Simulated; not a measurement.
# ZrGa3Ag: what a guessed cell relaxes into, part 2 of 3

Where does this trial cell of ZrGa3Ag go when cell and atoms are let free?

DFT PBE, scalar-relativistic, plane waves, PAW. Earlier steps stand in the parts before.

## 4. Spin check on a coarse mesh

Contents of input.yaml:

```yaml
crystal:
  lattice:
    - [4.82469145, 0.0, 0.0]
    - [0.0, 4.82469145, 0.0]
    - [0.0, 0.0, 4.82469145]
  atoms:
    - { symbol: Zr, position: [0.5, 0.5, 0.5], spin: 1.0 }
    - { symbol: Ga, position: [0.5, 0.0, 0.0] }
    - { symbol: Ga, position: [0.0, 0.5, 0.0] }
    - { symbol: Ga, position: [0.0, 0.0, 0.5] }
    - { symbol: Ag, position: [0.0, 0.0, 0.0] }
basis:
  ecutwfc: 420
kpoints:
  mp_grid: { grid: [4, 4, 4] }
hamiltonian:
  xc: pbe
scf:
  occupations: { method: gaussian, width: 0.1 }
  lower_state_search: "off"
output:
  forces: true
  stress: true
  eigenvalues: true
  populations: true
magnetization:
  spin_polarized: true
```

Run with:

```console
> dft run input.yaml --threads 1 --pin off --max-ram 2560MiB --backend cpu --events-out ev --progress --plain --runs-dir out
```

The program printed, shortened:

```text
[...]
SCF converged after 17 iterations
Magnetization: -0.0000 μB (35.0000 up, 35.0000 down)
Absolute magnetization: 0.0000 μB (∫|ρ↑−ρ↓|, with the PAW one-centre terms)
Spin contamination: 0.0000 ħ² per cell (⟨S²⟩ above its minimum at these occupations)
[...]
        0.000000       0.041879       0.000000
        0.000000       0.000000       0.041879
  P = ⅓ Tr σ = 0.0419 GPa (0.419 kbar)
--- Band table (eV; the first three rows and the last of 20) ---
[...]
--- Löwdin populations: 5 sites ---
  site symbol       q [e]    m [muB]
     0     Zr     11.2436    -0.0000
     1     Ga     13.4835     0.0000
     2     Ga     13.4835     0.0000
     3     Ga     13.4835     0.0000
     4     Ag     18.1459     0.0000
  spilling = 0.002286 (of n_electrons = 70.000000)
```

Run time: 11 s. Hardware: 1 thread of Intel Xeon at 2.80GHz (Skylake/Cascade Lake), shared host; peak memory 0.5 GiB.

By site:

```
atom  Löwdin electrons
 Zr1             11.24
 Ga2             13.48
 Ga3             13.48
 Ga4             13.48
 Ag5             18.15
```

The Löwdin counts miss 0.16 of the 70 electrons, which the atomic orbitals do not span, so they are no charges.

The same cell is solved with trial moments on Zr. The largest site moment that stays is 0.00 μB and the cell's total 0.00 μB. The workflow keeps spin only above 0.25 μB on a site, so the next run goes without spin.

## 5. Final relaxation

The end of the coarse run is made exact in the group found at a tolerance of 0.06 Å and reduced to its primitive cell.

Contents of input.yaml:

```yaml
crystal:
  lattice:
    - [4.82469145, 0.0, 0.0]
    - [0.0, 4.82469145, 0.0]
    - [0.0, 0.0, 4.82469145]
  atoms:
    - { symbol: Zr, position: [0.5, 0.5, 0.5] }
    - { symbol: Ga, position: [0.5, 0.0, 0.0] }
    - { symbol: Ga, position: [0.0, 0.5, 0.0] }
    - { symbol: Ga, position: [0.0, 0.0, 0.5] }
    - { symbol: Ag, position: [0.0, 0.0, 0.0] }
basis:
  ecutwfc: 420
kpoints:
  mp_grid: { grid: [8, 8, 8] }
hamiltonian:
  xc: pbe
scf:
  occupations: { method: gaussian, width: 0.1 }
output:
  forces: true
  stress: true
  eigenvalues: true
  write_density: true
  write_potential: true
  elf: true
  volumetric_format: npy
relax:
  adjacent_minimum: "off"
  f_tol: 0.01
  max_steps: 80
  cell: { stress_tol: 0.05 }
```

Run with:

```console
> dft run input.yaml --threads 1 --pin off --max-ram 2560MiB --backend cpu --events-out ev --progress --plain --runs-dir out
```

The program printed:

```text
Warning: RAYON_NUM_THREADS=1 ignored (pool sized by the plan → 1); use --threads N
Engine: dft, x86_64-unknown-linux-gnu
Pseudopotentials: kind: paw
Pseudopotential: Zr, paw, valence charge 12, recommended cutoff 420 eV (normal), Zr.paw
Pseudopotential: Ga, paw, valence charge 13, recommended cutoff 420 eV (normal), Ga.paw
Pseudopotential: Ag, paw, valence charge 19, recommended cutoff 420 eV (normal), Ag.paw
Functional definition: PBE
  parameter kappa = 0.804
  parameter beta = 0.06672455060314922
  exchange = pbe_x(kappa = kappa, mu = beta*pi^2/3)
  correlation = pbe_c(beta = beta)
Crystal: 5 atoms, lattice volume = 112.307 Å³
Basis set: ecut = 420 eV, 2109 PW (Γ), exchange–correlation on 72×72×72 points (8 copies of the dense FFT grid, shifted against one another)
Bands: 42, of which v1, the nominal top of the filled ones, is band 35 counted from 1 (34 counted from 0)
Symmetry: 48 space group operations
Space group: Pm-3m (ITA 221), of the structure as read, at distance tolerance 4.8e-5 Å
k-points: 35 of 512
Non-local potential: Zr, projectors of the file, l = 0: 3, l = 1: 2, l = 2: 2, l = 3: 2
Non-local potential: Ga, projectors of the file, l = 0: 2, l = 1: 2, l = 2: 3, l = 3: 1
Non-local potential: Ag, projectors of the file, l = 0: 3, l = 1: 2, l = 2: 2, l = 3: 1
PAW form: soft (Blöchl's): semilocal exchange-correlation on the pseudo side does not see the compensation charge
PAW one-centre angular grid: Zr, 590 points (default); XC on 64 Gauss nodes
PAW one-centre angular grid: Ga, 590 points (default); XC on 64 Gauss nodes
PAW one-centre angular grid: Ag, 590 points (default); XC on 64 Gauss nodes
Initial density: superposition of atomic densities (neutral atoms: chi_scale 0, normalization atom), corrected by the library's trained network
Initial wavefunctions: pseudopotential atomic-orbital guess
Functional: x = pbe(κ = 0.804, μ = 0.2195149727645171), c = pbe(β = 0.06672455060314922)
SCF iter   1: F=—  HF=-23120.828437 eV  |F-HF|=—  |Δ(HF+E_count)|=         —  Δρ=2.14e-3  dr2=5.03e-3  ethr=1.77e-3  ⟨swp⟩=5.7  Hψ=4979  notcnv=0
preconditioner: auto → Kerker (q_TF=auto, 2.522 Å⁻¹)  [metal: Δε(μ)=0.025 eV  Ē_g=12.038 eV  σ=0.100 eV  W_gap=0.14  n_scr=26 (ndim 8)  ℏωp=25.7 eV  f_vac=0.000  D(μ)=3.74/eV (n_scr^D=26)]
SCF iter   2: F=—  HF=-23120.829422 eV  |F-HF|=—  |Δ(HF+E_count)|=   9.85e-4  Δρ=1.39e-3  dr2=2.71e-3  ethr=7.19e-6  ⟨swp⟩=2.0  Hψ=2254  notcnv=0
SCF iter   3: F=—  HF=-23120.829092 eV  |F-HF|=—  |Δ(HF+E_count)|=   3.30e-4  Δρ=3.99e-4  dr2=2.82e-4  ethr=3.87e-6  ⟨swp⟩=2.0  Hψ=1872  notcnv=0
SCF iter   4: F=—  HF=-23120.829014 eV  |F-HF|=—  |Δ(HF+E_count)|=   7.84e-5  Δρ=1.92e-4  dr2=6.02e-5  ethr=4.03e-7  ⟨swp⟩=2.1  Hψ=2338  notcnv=0
SCF iter   5: F=—  HF=-23120.828994 eV  |F-HF|=—  |Δ(HF+E_count)|=   1.95e-5  Δρ=7.92e-5  dr2=1.37e-5  ethr=8.60e-8  ⟨swp⟩=2.0  Hψ=2241  notcnv=0
SCF iter   6: F=—  HF=-23120.828992 eV  |F-HF|=—  |Δ(HF+E_count)|=   2.06e-6  Δρ=2.33e-5  dr2=1.10e-6  ethr=1.95e-8  ⟨swp⟩=2.0  Hψ=1788  notcnv=0
SCF iter   7: F=-23120.828992 eV  HF=-23120.828992 eV  |F-HF|=9.07e-9  |Δ(HF+E_count)|=   5.53e-8  Δρ=4.54e-6  dr2=4.38e-8  ethr=1.43e-10  ⟨swp⟩=9.8  Hψ=10255  notcnv=0
SCF 1 converged in 7 iterations: F = -23120.828992 eV  dr2 = 4.38e-8
relax step   1: F+E_penalty+E_count = -23120.82899215 eV  Δ(F+E_penalty+E_count) = +0.000e0 eV  max|allowed force component| = 1.002e-28 eV/Å  Δτ_max = 0.0000 Å  P = +0.415 GPa  Ω = 112.307 Å³  (7 SCF iters, dr2 threshold 1.00e-7 eV, accepted)
Crystal: 5 atoms, lattice volume = 112.940 Å³
Basis set: ecut = 420 eV, 2205 PW (Γ), exchange–correlation on 72×72×72 points (8 copies of the dense FFT grid, shifted against one another)
Initial density: handed on by an earlier stage of this run
Initial wavefunctions: those handed on with the density
iter 1 solved again at ethr=1.71e-6 eV; its pass at ethr=3.10e-3 eV (dr2=1.20e-3 eV) is discarded
SCF iter   1: F=—  HF=-23120.829996 eV  |F-HF|=—  |Δ(HF+E_count)|=         —  Δρ=6.55e-4  dr2=1.40e-3  ethr=1.71e-6  ⟨swp⟩=2.1  Hψ=6103  notcnv=0
preconditioner: auto → Kerker (q_TF=auto, 2.519 Å⁻¹)  [metal: Δε(μ)=0.040 eV  Ē_g=12.024 eV  σ=0.100 eV  W_gap=0.21  n_scr=26 (ndim 8)  ℏωp=25.7 eV  f_vac=0.000  D(μ)=3.72/eV (n_scr^D=26)]
SCF iter   2: F=—  HF=-23120.829833 eV  |F-HF|=—  |Δ(HF+E_count)|=   1.63e-4  Δρ=2.94e-4  dr2=3.56e-4  ethr=1.71e-6  ⟨swp⟩=1.6  Hψ=1518  notcnv=0
SCF iter   3: F=—  HF=-23120.829770 eV  |F-HF|=—  |Δ(HF+E_count)|=   6.26e-5  Δρ=8.00e-5  dr2=2.53e-5  ethr=5.09e-7  ⟨swp⟩=1.7  Hψ=1511  notcnv=0
SCF iter   4: F=—  HF=-23120.829766 eV  |F-HF|=—  |Δ(HF+E_count)|=   3.80e-6  Δρ=3.88e-5  dr2=1.51e-6  ethr=3.61e-8  ⟨swp⟩=2.0  Hψ=2412  notcnv=0
SCF iter   5: F=—  HF=-23120.829765 eV  |F-HF|=—  |Δ(HF+E_count)|=   9.16e-7  Δρ=1.60e-5  dr2=4.66e-7  ethr=2.16e-9  ⟨swp⟩=2.0  Hψ=2151  notcnv=0
SCF iter   6: F=-23120.829765 eV  HF=-23120.829765 eV  |F-HF|=2.51e-8  |Δ(HF+E_count)|=   1.19e-7  Δρ=5.75e-6  dr2=5.28e-8  ethr=6.14e-10  ⟨swp⟩=7.7  Hψ=8603  notcnv=0
SCF 2 converged in 6 iterations: F = -23120.829765 eV  dr2 = 5.28e-8
relax step   2: F+E_penalty+E_count = -23120.82976515 eV  Δ(F+E_penalty+E_count) = -7.730e-4 eV  max|allowed force component| = 6.521e-30 eV/Å  Δτ_max = 0.0000 Å  P = +0.068 GPa  Ω = 112.940 Å³  energy of the carried Pulay correction = -1.750e-4 eV  (6 SCF iters, dr2 threshold 4.30e-7 eV, accepted)
Crystal: 5 atoms, lattice volume = 113.065 Å³
iter 1 solved again at ethr=6.64e-8 eV; its pass at ethr=3.10e-3 eV (dr2=4.65e-5 eV) is discarded
SCF iter   1: F=—  HF=-23120.829767 eV  |F-HF|=—  |Δ(HF+E_count)|=         —  Δρ=1.30e-4  dr2=5.48e-5  ethr=6.64e-8  ⟨swp⟩=2.2  Hψ=6081  notcnv=0
preconditioner: auto → Kerker (q_TF=auto, 2.519 Å⁻¹)  [metal: Δε(μ)=0.035 eV  Ē_g=12.014 eV  σ=0.100 eV  W_gap=0.19  n_scr=26 (ndim 8)  ℏωp=25.7 eV  f_vac=0.000  D(μ)=3.77/eV (n_scr^D=26)]
SCF iter   2: F=—  HF=-23120.829769 eV  |F-HF|=—  |Δ(HF+E_count)|=   1.75e-6  Δρ=5.73e-5  dr2=1.38e-5  ethr=6.64e-8  ⟨swp⟩=1.7  Hψ=1533  notcnv=0
SCF iter   3: F=—  HF=-23120.829754 eV  |F-HF|=—  |Δ(HF+E_count)|=   1.42e-5  Δρ=1.63e-5  dr2=1.07e-6  ethr=1.97e-8  ⟨swp⟩=1.7  Hψ=1514  notcnv=0
SCF iter   4: F=—  HF=-23120.829757 eV  |F-HF|=—  |Δ(HF+E_count)|=   3.16e-6  Δρ=7.98e-6  dr2=6.81e-8  ethr=1.53e-9  ⟨swp⟩=2.0  Hψ=2413  notcnv=0
SCF iter   5: F=—  HF=-23120.829757 eV  |F-HF|=—  |Δ(HF+E_count)|=   3.93e-8  Δρ=3.37e-6  dr2=2.15e-8  ethr=9.73e-11  ⟨swp⟩=2.0  Hψ=2161  notcnv=0
SCF iter   6: F=-23120.829757 eV  HF=-23120.829757 eV  |F-HF|=9.90e-10  |Δ(HF+E_count)|=   5.50e-9  Δρ=1.23e-6  dr2=2.33e-9  ethr=1.64e-11  ⟨swp⟩=6.9  Hψ=7894  notcnv=0
SCF 3 converged in 6 iterations: F = -23120.829757 eV  dr2 = 2.33e-9
relax step   3: F+E_penalty+E_count = -23120.82975738 eV  Δ(F+E_penalty+E_count) = +7.764e-6 eV  max|allowed force component| = 2.777e-29 eV/Å  Δτ_max = 0.0000 Å  P = +0.001 GPa  Ω = 113.065 Å³  energy of the carried Pulay correction = -2.094e-4 eV  (6 SCF iters, dr2 threshold 1.15e-8 eV, accepted)
Initial wavefunctions: pseudopotential atomic-orbital guess (no wavefunctions were taken with the density)
iter 1 solved again at ethr=1.71e-7 eV; its pass at ethr=3.10e-3 eV (dr2=1.20e-4 eV) is discarded
SCF iter   1: F=—  HF=-23120.829192 eV  |F-HF|=—  |Δ(HF+E_count)|=         —  Δρ=3.43e-4  dr2=2.79e-6  ethr=1.71e-7  ⟨swp⟩=3.0  Hψ=8367  notcnv=0
preconditioner: auto → Kerker (q_TF=auto, 2.519 Å⁻¹)  [metal: Δε(μ)=0.035 eV  Ē_g=12.012 eV  σ=0.100 eV  W_gap=0.19  n_scr=26 (ndim 8)  ℏωp=25.7 eV  f_vac=0.000  D(μ)=3.78/eV (n_scr^D=26)]
SCF iter   2: F=—  HF=-23120.829770 eV  |F-HF|=—  |Δ(HF+E_count)|=   5.78e-4  Δρ=1.74e-4  dr2=7.37e-7  ethr=3.98e-9  ⟨swp⟩=1.7  Hψ=1770  notcnv=0
SCF iter   3: F=—  HF=-23120.829969 eV  |F-HF|=—  |Δ(HF+E_count)|=   1.99e-4  Δρ=5.67e-6  dr2=9.48e-9  ethr=1.05e-9  ⟨swp⟩=2.1  Hψ=2501  notcnv=0
SCF iter   4: F=—  HF=-23120.829969 eV  |F-HF|=—  |Δ(HF+E_count)|=   8.81e-8  Δρ=8.06e-7  dr2=3.70e-10  ethr=1.35e-11  ⟨swp⟩=2.0  Hψ=2554  notcnv=0
SCF iter   5: F=—  HF=-23120.829969 eV  |F-HF|=—  |Δ(HF+E_count)|=  8.55e-10  Δρ=2.88e-7  dr2=5.84e-11  ethr=1.00e-12  ⟨swp⟩=2.0  Hψ=1978  notcnv=0
SCF iter   6: F=-23120.829969 eV  HF=-23120.829969 eV  |F-HF|=7.28e-12  |Δ(HF+E_count)|=  8.00e-11  Δρ=8.97e-8  dr2=5.91e-12  ethr=1.00e-12  ⟨swp⟩=5.3  Hψ=6446  notcnv=0
SCF 4 converged in 6 iterations: F = -23120.829969 eV  dr2 = 5.91e-12
relax step   4: F+E_penalty+E_count = -23120.82996891 eV  Δ(F+E_penalty+E_count) = -2.115e-4 eV  max|allowed force component| = 4.635e-29 eV/Å  Δτ_max = 0.0000 Å  P = -0.000 GPa  Ω = 113.065 Å³  stress off target by 2.06e-4 GPa  SCF on the basis re-selected at this cell (its energy is not comparable with the rows above)  (6 SCF iters)
basis re-selected at this cell: Δ(F+E_penalty+E_count) = -2.115e-4 eV, ΔP = -0.001 GPa vs the last step (what re-selecting the basis moved, of the pressure what is left beyond the Pulay correction that the steps carried, after the strain that the cell walked since its last selection, with what the two solves' SCF thresholds leave and, on support functions, any second-order correction that the steps lacked; it is no measure of the basis error at this ecutwfc). This SCF's stress stands 2.06e-4 GPa from its target on what of the cell is left free (relax.cell.stress_tol is 5.00e-2 GPa) and its largest allowed force component is 4.63e-29 eV/Å (relax.f_tol is 1.00e-2 eV/Å): within both
SCF converged after 6 iterations
Free energy (F): -23120.829969 eV
Harris-Foulkes:  -23120.829969 eV  (|F-HF|=7.28e-12)
Internal energy: -23120.811048 eV  (E = F + TS)
E sigma→0 (E₀):  -23120.820508 eV
Entropy (-TS):   -0.018921 eV (-3.784 meV/atom)
Fermi energy:    10.294676 eV
--- Per-component energies (eV) ---
  E_band       = -645.790046
  E_kinetic    = 1198.127886
  E_local      = -10351.708575  (includes V_loc(G=0)·N_el)
  E_nonlocal   = 1426.476480
  E_hartree    = 4693.318409
  E_xc         = -551.538045
  E_vxc        = -596.304848  (∫ρ·V_xc dr)
  E_paw        = -12812.711465  (= ΣΔE_a)
  E_vpaw       = -1709.017701  (= ΣTr[D̂ρ^β])
  E_aug_tail   = -0.000063  (compensation charges beyond the density's cutoff)
  E_ewald      = -6722.775675
  E_smearing   = -0.018921  (= −TS)
  E_closure    = 0.000000  (closes the sum)
  Σ components = -23120.829969   (vs F -23120.829969, Δ=0.00e0)
--- Forces (eV/Å), atoms counted from 1 ---
  atom   1  Zr     0.00000000     0.00000000    -0.00000000
  atom   2  Ga    -0.00000000    -0.00000000     0.00000000
  atom   3  Ga    -0.00000000     0.00000000     0.00000000
  atom   4  Ga    -0.00000000     0.00000000    -0.00000000
  atom   5  Ag    -0.00000000    -0.00000000     0.00000000
  max |Σ_I F_I| component: 6.28e-29 eV/Å
--- Stress (GPa, compression-positive) ---
       -0.000206      -0.000000       0.000000
       -0.000000      -0.000206       0.000000
       -0.000000       0.000000      -0.000206
  P = ⅓ Tr σ = -0.0002 GPa (-0.002 kbar)
--- Band table (eV; the first three rows and the last of 35) ---
  k-point 0: bands = ["-83.4341", "-46.9174", "-46.9174", "-46.9174", "-40.0405", "-17.9809", "-17.9809", "-17.9809", "-4.9157", "-4.8791", "-4.8791", "-4.8251", "-4.8251", "-4.8251", "-4.7049", "-4.7049", "-4.6854", "-4.6854", "-4.6854", "-4.6577", "-4.6577", "-4.6577", "-4.6310", "0.7715", "2.7899", "2.7899", "4.2695", "4.2695", "4.2695", "7.8571", "7.8571", "7.9723", "7.9723", "7.9723", "10.7336", "10.7336", "10.7336", "10.8337", "11.5477", "11.5477", "13.1005", "13.1005"]
  k-point 1: bands = ["-83.4341", "-46.9175", "-46.9174", "-46.9174", "-40.0405", "-17.9817", "-17.9809", "-17.9809", "-4.9110", "-4.8790", "-4.8701", "-4.8244", "-4.8181", "-4.8181", "-4.7043", "-4.7022", "-4.6860", "-4.6853", "-4.6853", "-4.6631", "-4.6631", "-4.6577", "-4.6332", "0.8659", "2.7997", "2.8039", "4.2420", "4.2420", "4.2703", "6.6265", "7.9126", "8.0100", "8.0100", "8.8712", "10.7086", "10.7086", "10.7347", "11.0494", "11.1807", "11.7750", "13.2531", "13.2531"]
  k-point 2: bands = ["-83.4341", "-46.9177", "-46.9174", "-46.9174", "-40.0405", "-17.9836", "-17.9808", "-17.9808", "-4.9054", "-4.8787", "-4.8424", "-4.8228", "-4.7985", "-4.7985", "-4.7028", "-4.6948", "-4.6874", "-4.6860", "-4.6860", "-4.6777", "-4.6777", "-4.6577", "-4.6393", "1.1330", "2.8236", "2.8519", "4.1781", "4.1781", "4.2725", "5.3399", "8.0841", "8.0841", "8.0845", "9.4592", "10.2274", "10.7373", "10.7621", "10.7621", "11.3086", "12.7533", "13.0366", "13.0366"]
  k-point 34: bands = ["-83.4341", "-46.9180", "-46.9180", "-46.9180", "-40.0402", "-17.9851", "-17.9851", "-17.9851", "-4.8123", "-4.8123", "-4.8123", "-4.7351", "-4.7351", "-4.7351", "-4.7336", "-4.7336", "-4.7336", "-4.7271", "-4.6725", "-4.6725", "-4.6457", "-4.6457", "-4.6457", "3.4736", "3.4736", "3.8256", "3.8256", "3.8256", "4.2001", "4.2001", "4.2001", "4.9492", "8.7271", "8.7271", "8.7271", "10.6675", "11.2413", "11.2413", "11.6755", "11.6755", "11.6755", "16.3862"]
--- Relaxed structure (3 steps of the walk, 3 accepted, 1 SCFs on fresh bases) ---
  F+E_penalty+E_count = -23120.82996891 eV   max|allowed force component| = 4.635e-29 eV/Å   (the final SCF, on the basis selected at the relaxed cell)
  cell:  # Å, volume = 113.0645 Å³
    - [4.835508444716683, 1.2839532962581572e-34, -1.2839532962581572e-34]
    - [1.2839532962581572e-34, 4.835508444716683, 4.81482486096809e-35]
    - [-1.2839532962581572e-34, 4.81482486096809e-35, 4.835508444716683]
  atoms:
    - { symbol: Zr, position: [0.49999999999999994, 0.49999999999999994, 0.49999999999999994] }
    - { symbol: Ga, position: [0.49999999999999994, -3.378493422657395e-37, -4.677913970396599e-38] }
    - { symbol: Ga, position: [-1.8711655875869887e-37, 0.49999999999999994, -9.875596159415942e-38] }
    - { symbol: Ga, position: [-1.871165587511296e-37, -1.8191887660575604e-37, 0.49999999999999994] }
    - { symbol: Ag, position: [-8.316291493747346e-38, -7.796523283294015e-38, 3.1186093131693586e-38] }
```

Run time: 39 s. Hardware: 1 thread of Intel Xeon at 2.80GHz (Skylake/Cascade Lake), shared host; peak memory 0.55 GiB.

Relaxation path:

| step | E - E(step 1) (eV/cell) | largest force component (eV/Å) | pressure (GPa) | volume (Å³) |
| --- | --- | --- | --- | --- |
| 1 | 0.0000 | 0.0000 | 0.41 | 112.31 |
| 2 | -0.0008 | 0.0000 | 0.07 | 112.94 |
| 3 | -0.0008 | 0.0000 | 0.00 | 113.06 |
| 4 | -0.0010 | 0.0000 | 0.00 | 113.06 |

Step 1 is the start. Step 4 repeats the geometry before it on a plane-wave basis chosen anew for that cell, so its energy need not be comparable with the rows above.

|  | before | after | change |
| --- | --- | --- | --- |
| a (Å) | 4.825 | 4.836 | +0.2 % |
| b (Å) | 4.825 | 4.836 | +0.2 % |
| c (Å) | 4.825 | 4.836 | +0.2 % |
| volume (Å³/atom) | 22.46 | 22.61 | +0.7 % |
| shortest distance (Å) | 2.412 | 2.418 | +0.2 % |
| space group (0.01 Å) | Pm-3m | Pm-3m | same |

Forces and stress were held to the start's 48 operations: a distortion of lower symmetry was not tested.

Density in a lattice plane of the grid's cell (edges 4.84 and 4.84 Å, at 1.000 of the third edge), which holds Ga and Ag.

Values in e/Å³, 12 rows by 12 columns:
```
11.82  6.62  1.18  0.37  0.54  2.90  9.03  2.90  0.54  0.37  1.18  6.62
 2.07  1.18  0.40  0.22  0.25  0.46  0.63  0.46  0.25  0.22  0.40  1.18
 0.49  0.37  0.22  0.14  0.13  0.16  0.17  0.16  0.13  0.14  0.22  0.37
 0.83  0.54  0.25  0.13  0.09  0.09  0.09  0.09  0.09  0.13  0.25  0.54
11.49  2.90  0.46  0.16  0.09  0.07  0.06  0.07  0.09  0.16  0.46  2.90
46.97  9.03  0.63  0.17  0.09  0.06  0.06  0.06  0.09  0.17  0.63  9.03
11.49  2.90  0.46  0.16  0.09  0.07  0.06  0.07  0.09  0.16  0.46  2.90
 0.83  0.54  0.25  0.13  0.09  0.09  0.09  0.09  0.09  0.13  0.25  0.54
 0.49  0.37  0.22  0.14  0.13  0.16  0.17  0.16  0.13  0.14  0.22  0.37
 2.07  1.18  0.40  0.22  0.25  0.46  0.63  0.46  0.25  0.22  0.40  1.18
11.82  6.62  1.18  0.37  0.54  2.90  9.03  2.90  0.54  0.37  1.18  6.62
21.22 11.82  2.07  0.49  0.83 11.49 46.97 11.49  0.83  0.49  2.07 11.82
```
Columns run along the first of these edges and rows up along the second, over one cell in 12 and 12 even steps from the bottom left corner. Atoms in the plane (fractional): Ga at (0.50, 1.00), Ga at (1.00, 0.50), Ag at (1.00, 0.00).

ELF in the same plane.

Values, 12 rows by 12 columns:
```
0.69 0.57 0.32 0.28 0.30 0.15 0.06 0.15 0.30 0.28 0.32 0.57
0.39 0.32 0.22 0.29 0.32 0.28 0.27 0.28 0.32 0.29 0.22 0.32
0.29 0.28 0.29 0.28 0.32 0.34 0.33 0.34 0.32 0.28 0.29 0.28
0.30 0.30 0.32 0.32 0.27 0.30 0.32 0.30 0.27 0.32 0.32 0.30
0.07 0.15 0.28 0.34 0.30 0.26 0.26 0.26 0.30 0.34 0.28 0.15
0.35 0.06 0.27 0.33 0.32 0.26 0.24 0.26 0.32 0.33 0.27 0.06
0.07 0.15 0.28 0.34 0.30 0.26 0.26 0.26 0.30 0.34 0.28 0.15
0.30 0.30 0.32 0.32 0.27 0.30 0.32 0.30 0.27 0.32 0.32 0.30
0.29 0.28 0.29 0.28 0.32 0.34 0.33 0.34 0.32 0.28 0.29 0.28
0.39 0.32 0.22 0.29 0.32 0.28 0.27 0.28 0.32 0.29 0.22 0.32
0.69 0.57 0.32 0.28 0.30 0.15 0.06 0.15 0.30 0.28 0.32 0.57
0.91 0.69 0.39 0.29 0.30 0.07 0.35 0.07 0.30 0.29 0.39 0.69
```
Columns run along the first of these edges and rows up along the second, over one cell in 12 and 12 even steps from the bottom left corner. Atoms in the plane (fractional): Ga at (0.50, 1.00), Ga at (1.00, 0.50), Ag at (1.00, 0.00).

Both are smooth fields of the valence electrons: close to the nuclei they are not physical.

(Continued in part 3 of 3.)
